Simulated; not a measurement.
# LaSb3: what a guessed cell relaxes into, part 3 of 4

The task: take a trial cell of LaSb3 to zero force and stress.

DFT PBE, scalar-relativistic, plane waves, PAW.

**4. Final relaxation**

The end of the coarse run is made exact in the group found at a tolerance of 0.06 Å and reduced to its primitive cell.

input.yaml reads:

```yaml
crystal:
  lattice:
    - [6.3039243415, 0.0, 0.0]
    - [-3.1519621708, 5.4593586233, 0.0]
    - [0.0, 0.0, 6.8640215957]
  atoms:
    - { symbol: La, position: [0.0, 0.0, 0.0] }
    - { symbol: La, position: [0.0, 0.0, 0.5] }
    - { symbol: Sb, position: [0.4889473656, 0.0, 0.25] }
    - { symbol: Sb, position: [0.4889473656, 0.4889473656, 0.75] }
    - { symbol: Sb, position: [0.0, 0.4889473656, 0.25] }
    - { symbol: Sb, position: [0.5110526344, 0.0, 0.75] }
    - { symbol: Sb, position: [0.5110526344, 0.5110526344, 0.25] }
    - { symbol: Sb, position: [0.0, 0.5110526344, 0.75] }
basis:
  ecutwfc: 420
kpoints:
  mp_grid: { grid: [6, 6, 6] }
hamiltonian:
  xc: pbe
scf:
  occupations: { method: gaussian, width: 0.1 }
output:
  forces: true
  stress: true
  eigenvalues: true
relax:
  adjacent_minimum: "off"
  f_tol: 0.01
  max_steps: 80
  cell: { stress_tol: 0.05 }
```

The run is started by

```bash
dft run input.yaml --threads 1 --pin off --max-ram 2560MiB --backend cpu --events-out ev --progress --plain --runs-dir out
```

Output:

```text
Warning: RAYON_NUM_THREADS=1 ignored (pool sized by the plan → 1); use --threads N
Engine: dft, x86_64-unknown-linux-gnu
Pseudopotentials: kind: paw
Pseudopotential: La, paw, valence charge 11, recommended cutoff 420 eV (normal), La.paw
Pseudopotential: Sb, paw, valence charge 15, recommended cutoff 420 eV (normal), Sb.paw
Functional definition: PBE
  parameter kappa = 0.804
  parameter beta = 0.06672455060314922
  exchange = pbe_x(kappa = kappa, mu = beta*pi^2/3)
  correlation = pbe_c(beta = beta)
Crystal: 8 atoms, lattice volume = 236.228 Å³
Basis set: ecut = 420 eV, 4643 PW (Γ), exchange–correlation on 90×90×96 points (8 copies of the dense FFT grid, shifted against one another)
Bands: 68, of which v1, the nominal top of the filled ones, is band 56 counted from 1 (55 counted from 0)
Symmetry: 24 space group operations
Space group: P63/mcm (ITA 193), of the structure as read, at distance tolerance 6.2e-5 Å
k-points: 28 of 216
Non-local potential: La, projectors of the file, l = 0: 3, l = 1: 2, l = 2: 2, l = 3: 3
Non-local potential: Sb, projectors of the file, l = 0: 2, l = 1: 2, l = 2: 2, l = 3: 2
PAW form: soft (Blöchl's): semilocal exchange-correlation on the pseudo side does not see the compensation charge
PAW one-centre angular grid: La, 590 points (default); XC on 64 Gauss nodes
PAW one-centre angular grid: Sb, 590 points (default); XC on 64 Gauss nodes
Initial density: superposition of atomic densities (neutral atoms: chi_scale 0, normalization atom), corrected by the library's trained network
Initial wavefunctions: pseudopotential atomic-orbital guess
Functional: x = pbe(κ = 0.804, μ = 0.2195149727645171), c = pbe(β = 0.06672455060314922)
SCF iter   1: F=—  HF=-51410.557819 eV  |F-HF|=—  |Δ(HF+E_count)|=         —  Δρ=3.44e-3  dr2=1.01e-1  ethr=1.77e-3  ⟨swp⟩=7.0  Hψ=7256  notcnv=0
preconditioner: auto → Kerker (q_TF=auto, 2.409 Å⁻¹)  [metal: Δε(μ)=0.028 eV  Ē_g=6.035 eV  σ=0.100 eV  W_gap=0.15  n_scr=58 (ndim 8)  ℏωp=14.5 eV  f_vac=0.000  D(μ)=3.59/eV (n_scr^D=20)]
SCF iter   2: F=—  HF=-51410.537962 eV  |F-HF|=—  |Δ(HF+E_count)|=   1.99e-2  Δρ=1.86e-3  dr2=2.42e-2  ethr=9.06e-5  ⟨swp⟩=3.0  Hψ=3556  notcnv=0  defer=127
SCF iter   3: F=—  HF=-51410.533652 eV  |F-HF|=—  |Δ(HF+E_count)|=   4.31e-3  Δρ=6.32e-4  dr2=1.83e-3  ethr=2.16e-5  ⟨swp⟩=2.0  Hψ=2604  notcnv=0  defer=127
SCF iter   4: F=—  HF=-51410.533314 eV  |F-HF|=—  |Δ(HF+E_count)|=   3.38e-4  Δρ=2.33e-4  dr2=1.45e-4  ethr=1.64e-6  ⟨swp⟩=2.1  Hψ=3344  notcnv=0  defer=127
SCF iter   5: F=—  HF=-51410.533314 eV  |F-HF|=—  |Δ(HF+E_count)|=   2.58e-7  Δρ=6.63e-5  dr2=1.63e-5  ethr=1.29e-7  ⟨swp⟩=2.0  Hψ=2612  notcnv=0  defer=127
SCF iter   6: F=—  HF=-51410.533355 eV  |F-HF|=—  |Δ(HF+E_count)|=   4.12e-5  Δρ=1.76e-5  dr2=1.36e-6  ethr=1.46e-8  ⟨swp⟩=2.0  Hψ=3438  notcnv=0  defer=124
SCF iter   7: F=-51410.533355 eV  HF=-51410.533355 eV  |F-HF|=1.46e-9  |Δ(HF+E_count)|=   1.05e-7  Δρ=3.99e-6  dr2=3.03e-8  ethr=8.93e-11  ⟨swp⟩=12.0  Hψ=10690  notcnv=0
SCF 1 converged in 7 iterations: F = -51410.533355 eV  dr2 = 3.03e-8
relax step   1: F+E_penalty+E_count = -51410.53335529 eV  Δ(F+E_penalty+E_count) = +0.000e0 eV  max|allowed force component| = 1.426e-1 eV/Å  Δτ_max = 0.0000 Å  P = +0.145 GPa  Ω = 236.228 Å³  (7 SCF iters, dr2 threshold 1.00e-7 eV, accepted)
Crystal: 8 atoms, lattice volume = 236.555 Å³
Initial density: handed on by an earlier stage of this run
Initial wavefunctions: those handed on with the density
iter 1 solved again at ethr=1.62e-5 eV; its pass at ethr=3.10e-3 eV (dr2=1.81e-2 eV) is discarded
SCF iter   1: F=—  HF=-51410.595568 eV  |F-HF|=—  |Δ(HF+E_count)|=         —  Δρ=2.36e-3  dr2=1.81e-2  ethr=1.62e-5  ⟨swp⟩=2.4  Hψ=11362  notcnv=0
preconditioner: auto → Kerker (q_TF=auto, 2.409 Å⁻¹)  [metal: Δε(μ)=0.026 eV  Ē_g=5.911 eV  σ=0.100 eV  W_gap=0.14  n_scr=58 (ndim 8)  ℏωp=14.5 eV  f_vac=0.000  D(μ)=5.42/eV (n_scr^D=28)]
SCF iter   2: F=—  HF=-51410.593283 eV  |F-HF|=—  |Δ(HF+E_count)|=   2.29e-3  Δρ=1.47e-3  dr2=6.53e-3  ethr=1.62e-5  ⟨swp⟩=1.0  Hψ=1904  notcnv=0
SCF iter   3: F=—  HF=-51410.592391 eV  |F-HF|=—  |Δ(HF+E_count)|=   8.92e-4  Δρ=2.40e-4  dr2=1.78e-4  ethr=5.83e-6  ⟨swp⟩=2.3  Hψ=2845  notcnv=0
SCF iter   4: F=—  HF=-51410.592412 eV  |F-HF|=—  |Δ(HF+E_count)|=   2.10e-5  Δρ=8.00e-5  dr2=2.25e-5  ethr=1.59e-7  ⟨swp⟩=2.1  Hψ=3357  notcnv=0
SCF iter   5: F=—  HF=-51410.592411 eV  |F-HF|=—  |Δ(HF+E_count)|=   7.93e-7  Δρ=1.58e-5  dr2=9.28e-7  ethr=2.01e-8  ⟨swp⟩=2.0  Hψ=2559  notcnv=0
SCF iter   6: F=-51410.592411 eV  HF=-51410.592411 eV  |F-HF|=3.21e-8  |Δ(HF+E_count)|=   5.92e-8  Δρ=7.08e-6  dr2=1.19e-7  ethr=7.14e-10  ⟨swp⟩=11.1  Hψ=10392  notcnv=0
SCF 2 converged in 6 iterations: F = -51410.592411 eV  dr2 = 1.19e-7
relax step   2: F+E_penalty+E_count = -51410.59241116 eV  Δ(F+E_penalty+E_count) = -5.906e-2 eV  max|allowed force component| = 3.713e-2 eV/Å  Δτ_max = 0.0547 Å  P = -0.320 GPa  Ω = 236.555 Å³  energy of the carried Pulay correction = -5.230e-5 eV  (6 SCF iters, dr2 threshold 8.00e-7 eV, accepted)
Crystal: 8 atoms, lattice volume = 233.249 Å³
Basis set: ecut = 420 eV, 4571 PW (Γ), exchange–correlation on 90×90×96 points (8 copies of the dense FFT grid, shifted against one another)
iter 1 solved again at ethr=2.48e-5 eV; its pass at ethr=3.10e-3 eV (dr2=2.78e-2 eV) is discarded
SCF iter   1: F=—  HF=-51410.599524 eV  |F-HF|=—  |Δ(HF+E_count)|=         —  Δρ=1.66e-3  dr2=2.90e-2  ethr=2.48e-5  ⟨swp⟩=2.3  Hψ=11068  notcnv=0
preconditioner: auto → Kerker (q_TF=auto, 2.414 Å⁻¹)  [metal: Δε(μ)=0.033 eV  Ē_g=5.916 eV  σ=0.100 eV  W_gap=0.18  n_scr=58 (ndim 8)  ℏωp=14.6 eV  f_vac=0.000  D(μ)=5.50/eV (n_scr^D=28)]
SCF iter   2: F=—  HF=-51410.595605 eV  |F-HF|=—  |Δ(HF+E_count)|=   3.92e-3  Δρ=9.37e-4  dr2=7.92e-3  ethr=2.48e-5  ⟨swp⟩=2.4  Hψ=2350  notcnv=0
SCF iter   3: F=—  HF=-51410.594163 eV  |F-HF|=—  |Δ(HF+E_count)|=   1.44e-3  Δρ=2.38e-4  dr2=4.54e-4  ethr=7.07e-6  ⟨swp⟩=2.0  Hψ=2216  notcnv=0
SCF iter   4: F=—  HF=-51410.594138 eV  |F-HF|=—  |Δ(HF+E_count)|=   2.53e-5  Δρ=9.39e-5  dr2=3.75e-5  ethr=4.06e-7  ⟨swp⟩=2.0  Hψ=2540  notcnv=0
SCF iter   5: F=—  HF=-51410.594135 eV  |F-HF|=—  |Δ(HF+E_count)|=   2.45e-6  Δρ=2.32e-5  dr2=1.88e-6  ethr=3.35e-8  ⟨swp⟩=2.0  Hψ=2743  notcnv=0
SCF iter   6: F=-51410.594135 eV  HF=-51410.594135 eV  |F-HF|=4.43e-8  |Δ(HF+E_count)|=   2.13e-7  Δρ=9.22e-6  dr2=2.38e-7  ethr=5.64e-10  ⟨swp⟩=10.6  Hψ=10536  notcnv=0
SCF 3 converged in 6 iterations: F = -51410.594135 eV  dr2 = 2.38e-7
relax step   3: F+E_penalty+E_count = -51410.59413545 eV  Δ(F+E_penalty+E_count) = -1.724e-3 eV  max|allowed force component| = 2.523e-2 eV/Å  Δτ_max = 0.0241 Å  P = +0.388 GPa  Ω = 233.249 Å³  energy of the carried Pulay correction = +4.791e-4 eV  (6 SCF iters, dr2 threshold 6.32e-7 eV, accepted)
Crystal: 8 atoms, lattice volume = 234.921 Å³
Basis set: ecut = 420 eV, 4607 PW (Γ), exchange–correlation on 90×90×96 points (8 copies of the dense FFT grid, shifted against one another)
iter 1 solved again at ethr=4.64e-6 eV; its pass at ethr=3.10e-3 eV (dr2=5.20e-3 eV) is discarded
SCF iter   1: F=—  HF=-51410.597977 eV  |F-HF|=—  |Δ(HF+E_count)|=         —  Δρ=7.31e-4  dr2=6.33e-3  ethr=4.64e-6  ⟨swp⟩=2.7  Hψ=9840  notcnv=0
preconditioner: auto → Kerker (q_TF=auto, 2.411 Å⁻¹)  [metal: Δε(μ)=0.036 eV  Ē_g=5.959 eV  σ=0.100 eV  W_gap=0.20  n_scr=58 (ndim 8)  ℏωp=14.5 eV  f_vac=0.000  D(μ)=5.11/eV (n_scr^D=28)]
SCF iter   2: F=—  HF=-51410.597114 eV  |F-HF|=—  |Δ(HF+E_count)|=   8.63e-4  Δρ=4.15e-4  dr2=1.84e-3  ethr=4.64e-6  ⟨swp⟩=2.0  Hψ=2047  notcnv=0
SCF iter   3: F=—  HF=-51410.596758 eV  |F-HF|=—  |Δ(HF+E_count)|=   3.56e-4  Δρ=1.04e-4  dr2=9.55e-5  ethr=1.64e-6  ⟨swp⟩=2.0  Hψ=2187  notcnv=0
SCF iter   4: F=—  HF=-51410.596791 eV  |F-HF|=—  |Δ(HF+E_count)|=   3.39e-5  Δρ=4.17e-5  dr2=7.87e-6  ethr=8.53e-8  ⟨swp⟩=2.0  Hψ=3058  notcnv=0
SCF iter   5: F=-51410.596791 eV  HF=-51410.596791 eV  |F-HF|=8.40e-8  |Δ(HF+E_count)|=   4.62e-7  Δρ=1.26e-5  dr2=5.23e-7  ethr=5.07e-10  ⟨swp⟩=9.2  Hψ=12198  notcnv=0
SCF 4 converged in 5 iterations: F = -51410.596791 eV  dr2 = 5.23e-7
relax step   4: F+E_penalty+E_count = -51410.59679090 eV  Δ(F+E_penalty+E_count) = -2.655e-3 eV  max|allowed force component| = 8.595e-4 eV/Å  Δτ_max = 0.0089 Å  P = +0.008 GPa  Ω = 234.921 Å³  energy of the carried Pulay correction = +2.095e-4 eV  (5 SCF iters, dr2 threshold 5.68e-7 eV, accepted)
Basis set: ecut = 420 eV, 4607 PW (Γ), exchange–correlation on 90×90×90 points (8 copies of the dense FFT grid, shifted against one another)
Initial wavefunctions: pseudopotential atomic-orbital guess (no wavefunctions were taken with the density)
iter 1 solved again at ethr=3.92e-7 eV; its pass at ethr=3.10e-3 eV (dr2=4.39e-4 eV) is discarded
SCF iter   1: F=—  HF=-51410.596554 eV  |F-HF|=—  |Δ(HF+E_count)|=         —  Δρ=2.40e-5  dr2=6.55e-7  ethr=3.92e-7  ⟨swp⟩=4.1  Hψ=13206  notcnv=0
preconditioner: auto → Kerker (q_TF=auto, 2.411 Å⁻¹)  [metal: Δε(μ)=0.033 eV  Ē_g=5.936 eV  σ=0.100 eV  W_gap=0.18  n_scr=58 (ndim 8)  ℏωp=14.5 eV  f_vac=0.000  D(μ)=5.21/eV (n_scr^D=28)]
SCF iter   2: F=—  HF=-51410.596542 eV  |F-HF|=—  |Δ(HF+E_count)|=   1.27e-5  Δρ=1.38e-5  dr2=3.35e-7  ethr=5.84e-10  ⟨swp⟩=3.0  Hψ=3976  notcnv=0
SCF iter   3: F=—  HF=-51410.596542 eV  |F-HF|=—  |Δ(HF+E_count)|=   1.66e-7  Δρ=3.19e-6  dr2=5.69e-8  ethr=2.99e-10  ⟨swp⟩=2.1  Hψ=3102  notcnv=0
SCF iter   4: F=—  HF=-51410.596542 eV  |F-HF|=—  |Δ(HF+E_count)|=   4.15e-9  Δρ=7.26e-7  dr2=9.30e-10  ethr=5.08e-11  ⟨swp⟩=2.0  Hψ=2552  notcnv=0
SCF iter   5: F=—  HF=-51410.596542 eV  |F-HF|=—  |Δ(HF+E_count)|=  3.42e-10  Δρ=2.33e-7  dr2=1.71e-10  ethr=1.00e-12  ⟨swp⟩=2.3  Hψ=3489  notcnv=0
SCF iter   6: F=-51410.596542 eV  HF=-51410.596542 eV  |F-HF|=2.18e-11  |Δ(HF+E_count)|=  1.46e-11  Δρ=5.68e-8  dr2=9.04e-12  ethr=1.00e-12  ⟨swp⟩=6.9  Hψ=7579  notcnv=0
SCF 5 converged in 6 iterations: F = -51410.596542 eV  dr2 = 9.04e-12
relax step   5: F+E_penalty+E_count = -51410.59654187 eV  Δ(F+E_penalty+E_count) = +2.490e-4 eV  max|allowed force component| = 8.554e-4 eV/Å  Δτ_max = 0.0000 Å  P = +0.008 GPa  Ω = 234.921 Å³  stress off target by 8.31e-3 GPa  SCF on the basis re-selected at this cell (its energy is not comparable with the rows above)  (6 SCF iters)
basis re-selected at this cell: Δ(F+E_penalty+E_count) = +2.490e-4 eV, ΔP = +0.000 GPa vs the last step (what re-selecting the basis moved, of the pressure what is left beyond the Pulay correction that the steps carried, after the strain that the cell walked since its last selection, with what the two solves' SCF thresholds leave and, on support functions, any second-order correction that the steps lacked; it is no measure of the basis error at this ecutwfc). The dense FFT grid was sized anew with the basis: this SCF ran on 45×45×45 points, the steps before it on 45×45×48, so part of this shift can come from that change (see relax.cell in the input reference). This SCF's stress stands 8.31e-3 GPa from its target on what of the cell is left free (relax.cell.stress_tol is 5.00e-2 GPa) and its largest allowed force component is 8.55e-4 eV/Å (relax.f_tol is 1.00e-2 eV/Å): within both
SCF converged after 6 iterations
Free energy (F): -51410.596542 eV
Harris-Foulkes:  -51410.596542 eV  (|F-HF|=2.18e-11)
Internal energy: -51410.570494 eV  (E = F + TS)
E sigma→0 (E₀):  -51410.583518 eV
Entropy (-TS):   -0.026048 eV (-3.256 meV/atom)
Fermi energy:    11.582957 eV
--- Per-component energies (eV) ---
  E_band       = -953.796625
  E_kinetic    = 1626.425242
  E_local      = -9900.301739  (includes V_loc(G=0)·N_el)
  E_nonlocal   = 2364.240972
  E_hartree    = 4461.439925
  E_xc         = -1110.560329
  E_vxc        = -874.438075  (∫ρ·V_xc dr)
  E_paw        = -38284.773460  (= ΣΔE_a)
  E_vpaw       = -3092.602886  (= ΣTr[D̂ρ^β])
  E_aug_tail   = -0.000010  (compensation charges beyond the density's cutoff)
  E_ewald      = -10567.041095
  E_smearing   = -0.026048  (= −TS)
  E_closure    = -0.000000  (closes the sum)
  Σ components = -51410.596542   (vs F -51410.596542, Δ=0.00e0)
--- Forces (eV/Å), atoms counted from 1 ---
  atom   1  La     0.00000000     0.00000000    -0.00000000
  atom   2  La     0.00000000    -0.00000000    -0.00000000
  atom   3  Sb    -0.00085540    -0.00000000     0.00000000
  atom   4  Sb    -0.00042770    -0.00074080     0.00000000
  atom   5  Sb     0.00042770    -0.00074080     0.00000000
  atom   6  Sb     0.00085540     0.00000000     0.00000000
  atom   7  Sb     0.00042770     0.00074080     0.00000000
  atom   8  Sb    -0.00042770     0.00074080     0.00000000
  max |Σ_I F_I| component: 3.25e-19 eV/Å
--- Stress (GPa, compression-positive) ---
        0.008309      -0.000000       0.000000
        0.000000       0.008309       0.000000
        0.000000       0.000000       0.006374
  P = ⅓ Tr σ = 0.0077 GPa (0.077 kbar)
--- Band table (eV; the first three rows and the last of 28) ---
  k-point 0: bands = ["-21.6454", "-21.4282", "-17.6272", "-17.6013", "-17.5780", "-17.5780", "-17.5640", "-17.5640", "-17.5637", "-17.5385", "-17.5204", "-17.5204", "-17.5000", "-17.5000", "-17.4871", "-17.4871", "-17.4834", "-17.4729", "-17.4729", "-17.4684", "-17.4684", "-17.4549", "-17.4549", "-17.4514", "-17.4458", "-17.4458", "-17.4372", "-17.4312", "-17.4175", "-17.4163", "-17.4044", "-17.4044", "-6.2131", "-5.4330", "-5.4330", "-5.1513", "-5.1513", "-4.4478", "-0.3735", "1.4295", "2.7003", "2.7003", "4.5792", "4.5792", "5.9112", "6.2006", "7.3178", "7.6942", "7.6942", "7.8942", "7.8942", "8.6420", "8.6420", "10.4204", "12.4799", "12.8574", "12.8574", "12.8612", "12.8801", "12.9337", "13.1146", "13.1146", "13.1653", "13.2307", "13.2307", "13.2328", "13.3613", "13.3613"]
  k-point 1: bands = ["-21.6314", "-21.4433", "-17.6250", "-17.6026", "-17.5767", "-17.5767", "-17.5646", "-17.5646", "-17.5620", "-17.5402", "-17.5190", "-17.5190", "-17.5014", "-17.5014", "-17.4852", "-17.4852", "-17.4808", "-17.4733", "-17.4733", "-17.4669", "-17.4669", "-17.4529", "-17.4529", "-17.4501", "-17.4474", "-17.4474", "-17.4407", "-17.4326", "-17.4175", "-17.4164", "-17.4086", "-17.4086", "-6.1107", "-5.4150", "-5.4150", "-5.1710", "-5.1710", "-4.5875", "-0.2865", "1.2389", "2.7812", "2.7812", "4.3585", "4.3585", "5.9828", "6.5759", "7.1875", "7.7284", "7.7284", "7.9003", "7.9003", "9.0476", "9.0476", "10.6910", "12.1171", "12.5279", "12.8394", "12.8394", "12.9312", "12.9799", "13.1227", "13.1227", "13.1243", "13.1833", "13.1833", "13.2266", "13.2266", "13.2314"]
  k-point 2: bands = ["-21.5926", "-21.4841", "-17.6193", "-17.6064", "-17.5734", "-17.5734", "-17.5666", "-17.5666", "-17.5574", "-17.5448", "-17.5153", "-17.5153", "-17.5051", "-17.5051", "-17.4810", "-17.4810", "-17.4746", "-17.4746", "-17.4732", "-17.4628", "-17.4628", "-17.4515", "-17.4515", "-17.4500", "-17.4464", "-17.4460", "-17.4460", "-17.4363", "-17.4198", "-17.4198", "-17.4172", "-17.4166", "-5.8219", "-5.3651", "-5.3651", "-5.2243", "-5.2243", "-4.9487", "-0.0371", "0.8084", "3.0201", "3.0201", "3.8850", "3.8850", "6.1895", "6.8709", "7.5531", "7.8066", "7.8066", "7.9043", "7.9043", "10.0630", "10.0630", "10.3902", "11.7158", "12.6589", "12.7087", "12.7087", "12.8045", "12.8045", "12.8957", "12.9717", "12.9717", "13.0067", "13.1259", "13.1477", "13.1477", "13.2239"]
  k-point 27: bands = ["-21.5387", "-21.5387", "-17.5622", "-17.5622", "-17.5622", "-17.5622", "-17.5416", "-17.5416", "-17.5295", "-17.5295", "-17.5295", "-17.5295", "-17.5066", "-17.5066", "-17.5010", "-17.5010", "-17.4779", "-17.4779", "-17.4779", "-17.4779", "-17.4599", "-17.4599", "-17.4504", "-17.4504", "-17.4504", "-17.4504", "-17.4469", "-17.4469", "-17.4469", "-17.4469", "-17.4380", "-17.4380", "-5.3956", "-5.3956", "-5.3175", "-5.3175", "-5.3175", "-5.3175", "1.4705", "1.4705", "1.4705", "1.4705", "3.1635", "3.1635", "8.6225", "8.6225", "8.6225", "8.6225", "9.0450", "9.0450", "9.8574", "9.8574", "9.8574", "9.8574", "11.3275", "11.3275", "11.7665", "11.7665", "11.7665", "11.7665", "12.6490", "12.6490", "12.6998", "12.6998", "12.6998", "12.6998", "12.7617", "12.7617"]
--- Relaxed structure (4 steps of the walk, 4 accepted, 1 SCFs on fresh bases) ---
  F+E_penalty+E_count = -51410.59654187 eV   max|allowed force component| = 8.554e-4 eV/Å   (the final SCF, on the basis selected at the relaxed cell)
  cell:  # Å, volume = 234.9209 Å³
    - [6.360938468007516, 2.912864674003199e-11, 0.0]
    - [-3.180469234028984, 5.508734305189613, 0.0]
    - [0.0, 0.0, 6.7042246990956285]
  atoms:
    - { symbol: La, position: [-4.507345910366377e-19, -6.95083042815663e-19, -4.968662897742418e-36] }
    - { symbol: La, position: [-4.507345910366377e-19, -6.95083042815663e-19, 0.5] }
    - { symbol: Sb, position: [0.5000514846499577, -5.806019808640406e-19, 0.25] }
    - { symbol: Sb, position: [0.5000514846499577, 0.5000514846499579, 0.7500000000000001] }
    - { symbol: Sb, position: [0.0, 0.5000514846499577, 0.25] }
    - { symbol: Sb, position: [0.49994851535004237, -8.095641050422204e-19, 0.7500000000000001] }
    - { symbol: Sb, position: [0.49994851535004237, 0.4999485153500424, 0.25] }
    - { symbol: Sb, position: [2.7755575615628914e-17, 0.49994851535004253, 0.7500000000000001] }
```

Wall time 71 s (1 thread of Intel Xeon 6975P-C (Granite Rapids), shared host); peak memory 0.71 GiB.

Relaxation path:

| step | energy from step 1 (eV/cell) | largest force component (eV/Å) | pressure (GPa) | volume (Å³) |
| --- | --- | --- | --- | --- |
| 1 | 0.0000 | 0.1426 | 0.14 | 236.23 |
| 2 | -0.0591 | 0.0371 | -0.32 | 236.56 |
| 3 | -0.0608 | 0.0252 | 0.39 | 233.25 |
| 4 | -0.0634 | 0.0009 | 0.01 | 234.92 |
| 5 | -0.0632 | 0.0009 | 0.01 | 234.92 |

Step 1 is the start. Step 5 repeats the geometry before it on a plane-wave basis chosen anew for that cell, so its energy need not be comparable with the rows above.

|  | before | after | change |
| --- | --- | --- | --- |
| a (Å) | 6.304 | 6.361 | +0.9 % |
| b (Å) | 6.304 | 6.361 | +0.9 % |
| c (Å) | 6.864 | 6.704 | -2.3 % |
| volume (Å³/atom) | 29.53 | 29.37 | -0.6 % |
| shortest distance (Å) | 3.154 | 3.180 | +0.8 % |
| space group (0.01 Å) | P6_3/mcm | P6/mmm | changed |

(Part 3 of 4 ends here.)
